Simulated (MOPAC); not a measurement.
# CH5BiS (BiH2(SMe)): PM3 (COSMO ε = 2, solvent radius 1.3 angstrom, surface segments 162)

What is the energy difference between two shapes of CH5BiS (BiH2(SMe)) at PM3 (COSMO ε = 2, solvent radius 1.3 angstrom, surface segments 162)? 

The results are computed with MOPAC 23.2.5.

1 further run of the same task is left out (it didn't finish).

**1. The molecule**

The species is CH5BiS (8 atoms), meant as a singlet with charge 0. SMILES: `[H][Bi]([H])[S]C`. The shape comes from GFN2-xTB, which is rough for such elements, and wasn't checked as a minimum. This is one conformer, not always the lowest.

Bond lengths: Bi1–S4 2.536 Å, S4–C5 1.827 Å, Bi1–H2 1.774 Å, Bi1–H3 1.771 Å, C5–H6 1.087 Å, C5–H7 1.085 Å, C5–H8 1.086 Å. Angles: Bi1–S4–C5 98.1°, H2–Bi1–S4 92.0°, H3–Bi1–S4 91.8°, S4–C5–H6 110.1°, S4–C5–H7 106.4°, S4–C5–H8 110.1°, H2–Bi1–H3 88.1°, H6–C5–H7 109.7°, H6–C5–H8 110.8°, H7–C5–H8 109.7°.

**2. The energy at PM3 (COSMO ε = 2, solvent radius 1.3 angstrom, surface segments 162)**

File mol.sdf:

```

     RDKit          3D

  8  7  0  0  0  0  0  0  0  0999 V2000
    0.8344    1.6491    0.2752 Bi  0  0  0  0  0  3  0  0  0  0  0  0
    2.2816    1.6256   -0.7504 H   0  0  0  0  0  0  0  0  0  0  0  0
    0.1507    2.8609   -0.8201 H   0  0  0  0  0  0  0  0  0  0  0  0
   -0.2311   -0.2468   -1.0287 S   0  0  0  0  0  0  0  0  0  0  0  0
   -0.6876   -1.3093    0.3862 C   0  0  0  0  0  0  0  0  0  0  0  0
    0.2041   -1.6109    0.9288 H   0  0  0  0  0  0  0  0  0  0  0  0
   -1.1746   -2.1843   -0.0317 H   0  0  0  0  0  0  0  0  0  0  0  0
   -1.3775   -0.7842    1.0409 H   0  0  0  0  0  0  0  0  0  0  0  0
  2  1  1  0
  3  1  1  0
  4  1  1  0
  5  4  1  0
  6  5  1  0
  7  5  1  0
  8  5  1  0
M  END
$$$$
```

File calc.mop:

```
EPS=2 PRECISE RSOLV=1.3 1SCF NSPA=162 PM3 AUX(PRECISION=6) T=10M THREADS=1


Bi  0.83440 1  1.64910 1  0.27520 1
H   2.28160 1  1.62560 1 -0.75040 1
H   0.15070 1  2.86090 1 -0.82010 1
S  -0.23110 1 -0.24680 1 -1.02870 1
C  -0.68760 1 -1.30930 1  0.38620 1
H   0.20410 1 -1.61090 1  0.92880 1
H  -1.17460 1 -2.18430 1 -0.03170 1
H  -1.37750 1 -0.78420 1  1.04090 1
```

Launch:

```
obabel mol.sdf -omop -xk "EPS=2 PRECISE RSOLV=1.3 1SCF NSPA=162 PM3 AUX(PRECISION=6) T=10M THREADS=1" -O calc.mop
mopac calc.mop
```

calc.out:

```text
MOPAC v23.2.5
PM3 CALCULATION RESULTS
[...]
           Empirical Formula: C H5 Bi S  =     8 atoms
      MOLECULAR POINT GROUP   :   C1
[...]
     SCF FIELD WAS ACHIEVED
[...]
          FINAL HEAT OF FORMATION =         12.62302 KCAL/MOL =      52.81474 KJ/MOL
          VAN DER WAALS AREA      =        131.68 SQUARE ANGSTROMS
          DIELECTRIC ENERGY       =         -0.14585 EV
          COSMO AREA              =        131.68 SQUARE ANGSTROMS
          COSMO VOLUME            =        127.59 CUBIC ANGSTROMS
          IONIZATION POTENTIAL    =          8.578047 EV
          HOMO LUMO ENERGIES (EV) =         -8.578 -1.037
          NO. OF FILLED LEVELS    =         10
          MOLECULAR WEIGHT        =        258.0909         POINT GROUP:  C1
[...]
                             CARTESIAN COORDINATES
   1   Bi        0.834400000     1.649100000     0.275200000
   2    H        2.281600000     1.625600000    -0.750400000
   3    H        0.150700000     2.860900000    -0.820100000
   4    S       -0.231100000    -0.246800000    -1.028700000
   5    C       -0.687600000    -1.309300000     0.386200000
   6    H        0.204100000    -1.610900000     0.928800000
   7    H       -1.174600000    -2.184300000    -0.031700000
   8    H       -1.377500000    -0.784200000     1.040900000
           Empirical Formula: C H5 Bi S  =     8 atoms
      MOLECULAR POINT GROUP   :   C1
[...]
              NET ATOMIC CHARGES AND DIPOLE CONTRIBUTIONS
  ATOM NO.   TYPE          CHARGE      No. of ELECS.   s-Pop       p-Pop
    1         Bi           0.643527        4.3565     1.95006     2.40641
    2          H          -0.147562        1.1476     1.14756
    3          H          -0.142522        1.1425     1.14252
    4          S          -0.388382        6.3884     1.92672     4.46167
    5          C          -0.158896        4.1589     1.14181     3.01709
    6          H           0.059511        0.9405     0.94049
    7          H           0.075261        0.9247     0.92474
    8          H           0.059063        0.9409     0.94094
 DIPOLE           X         Y         Z       TOTAL
 POINT-CHG.     1.058     1.974     4.118     4.687
 HYBRID         0.089    -0.016     0.887     0.891
 SUM            1.147     1.958     5.004     5.495
[...]
 * JOB ENDED NORMALLY *
[...]
```

Wall time 0.04 s (1 thread of Arm Neoverse V1, shared host).

**3. The distorted shape at the same level**

File mol.sdf:

```

     RDKit          3D

  8  7  0  0  0  0  0  0  0  0999 V2000
    0.8412    1.6045    0.2480 Bi  0  0  0  0  0  3  0  0  0  0  0  0
    2.2977    1.6229   -0.7794 H   0  0  0  0  0  0  0  0  0  0  0  0
    0.1370    2.8514   -0.8108 H   0  0  0  0  0  0  0  0  0  0  0  0
   -0.2364   -0.2243   -1.0189 S   0  0  0  0  0  0  0  0  0  0  0  0
   -0.6806   -1.2968    0.3959 C   0  0  0  0  0  0  0  0  0  0  0  0
    0.2229   -1.6136    0.9207 H   0  0  0  0  0  0  0  0  0  0  0  0
   -1.1466   -2.1648   -0.0753 H   0  0  0  0  0  0  0  0  0  0  0  0
   -1.3632   -0.7888    1.0435 H   0  0  0  0  0  0  0  0  0  0  0  0
  2  1  1  0
  3  1  1  0
  4  1  1  0
  5  4  1  0
  6  5  1  0
  7  5  1  0
  8  5  1  0
M  END
$$$$
```

File calc.mop:

```
NSPA=162 1SCF PRECISE EPS=2 RSOLV=1.3 PM3 AUX(PRECISION=6) THREADS=1


Bi  0.84120 1  1.60450 1  0.24800 1
H   2.29770 1  1.62290 1 -0.77940 1
H   0.13700 1  2.85140 1 -0.81080 1
S  -0.23640 1 -0.22430 1 -1.01890 1
C  -0.68060 1 -1.29680 1  0.39590 1
H   0.22290 1 -1.61360 1  0.92070 1
H  -1.14660 1 -2.16480 1 -0.07530 1
H  -1.36320 1 -0.78880 1  1.04350 1
```

Launch:

```
obabel mol.sdf -omop -xk "NSPA=162 1SCF PRECISE EPS=2 RSOLV=1.3 PM3 AUX(PRECISION=6) THREADS=1" -O calc.mop
mopac calc.mop
```

calc.out:

```text
MOPAC v23.2.5
PM3 CALCULATION RESULTS
[...]
           Empirical Formula: C H5 Bi S  =     8 atoms
      MOLECULAR POINT GROUP   :   C1
[...]
     SCF FIELD WAS ACHIEVED
[...]
          FINAL HEAT OF FORMATION =         15.84399 KCAL/MOL =      66.29127 KJ/MOL
          VAN DER WAALS AREA      =        130.70 SQUARE ANGSTROMS
          DIELECTRIC ENERGY       =         -0.14299 EV
          COSMO AREA              =        130.70 SQUARE ANGSTROMS
          COSMO VOLUME            =        126.47 CUBIC ANGSTROMS
          IONIZATION POTENTIAL    =          8.587196 EV
          HOMO LUMO ENERGIES (EV) =         -8.587 -1.049
          NO. OF FILLED LEVELS    =         10
          MOLECULAR WEIGHT        =        258.0909         POINT GROUP:  C1
[...]
                             CARTESIAN COORDINATES
   1   Bi        0.841200000     1.604500000     0.248000000
   2    H        2.297700000     1.622900000    -0.779400000
   3    H        0.137000000     2.851400000    -0.810800000
   4    S       -0.236400000    -0.224300000    -1.018900000
   5    C       -0.680600000    -1.296800000     0.395900000
   6    H        0.222900000    -1.613600000     0.920700000
   7    H       -1.146600000    -2.164800000    -0.075300000
   8    H       -1.363200000    -0.788800000     1.043500000
           Empirical Formula: C H5 Bi S  =     8 atoms
      MOLECULAR POINT GROUP   :   C1
[...]
              NET ATOMIC CHARGES AND DIPOLE CONTRIBUTIONS
  ATOM NO.   TYPE          CHARGE      No. of ELECS.   s-Pop       p-Pop
    1         Bi           0.644505        4.3555     1.94868     2.40682
    2          H          -0.150950        1.1509     1.15095
    3          H          -0.143186        1.1432     1.14319
    4          S          -0.393392        6.3934     1.92418     4.46921
    5          C          -0.158568        4.1586     1.14223     3.01634
    6          H           0.061398        0.9386     0.93860
    7          H           0.077666        0.9223     0.92233
    8          H           0.062526        0.9375     0.93747
 DIPOLE           X         Y         Z       TOTAL
 POINT-CHG.     1.038     1.720     4.071     4.540
 HYBRID         0.129     0.006     0.866     0.876
 SUM            1.166     1.726     4.937     5.359
[...]
 * JOB ENDED NORMALLY *
[...]
```

Wall time 0.04 s (1 thread of Arm Neoverse V1, shared host).

**4. What came out**

Level: PM3 (COSMO ε = 2, solvent radius 1.3 angstrom, surface segments 162).

| quantity | value |
| --- | --- |
| first shape: dipole moment | 5.49 D |
| first shape: HOMO energy | -8.58 eV |
| first shape: LUMO energy | -1.04 eV |
| first shape: HOMO–LUMO gap | 7.54 eV |
| first shape: heat of formation | 12.6 kcal/mol |
| distorted shape: dipole moment | 5.36 D |
| distorted shape: HOMO energy | -8.59 eV |
| distorted shape: LUMO energy | -1.05 eV |
| distorted shape: HOMO–LUMO gap | 7.54 eV |
| distorted shape: heat of formation | 15.8 kcal/mol |
| energy change with the atoms displaced | 0.140 eV |

**Reading.** With the atoms displaced the energy rises by 0.14 eV (3.2 kcal/mol). The first shape isn't relaxed at this level, so the change isn't measured from a minimum.
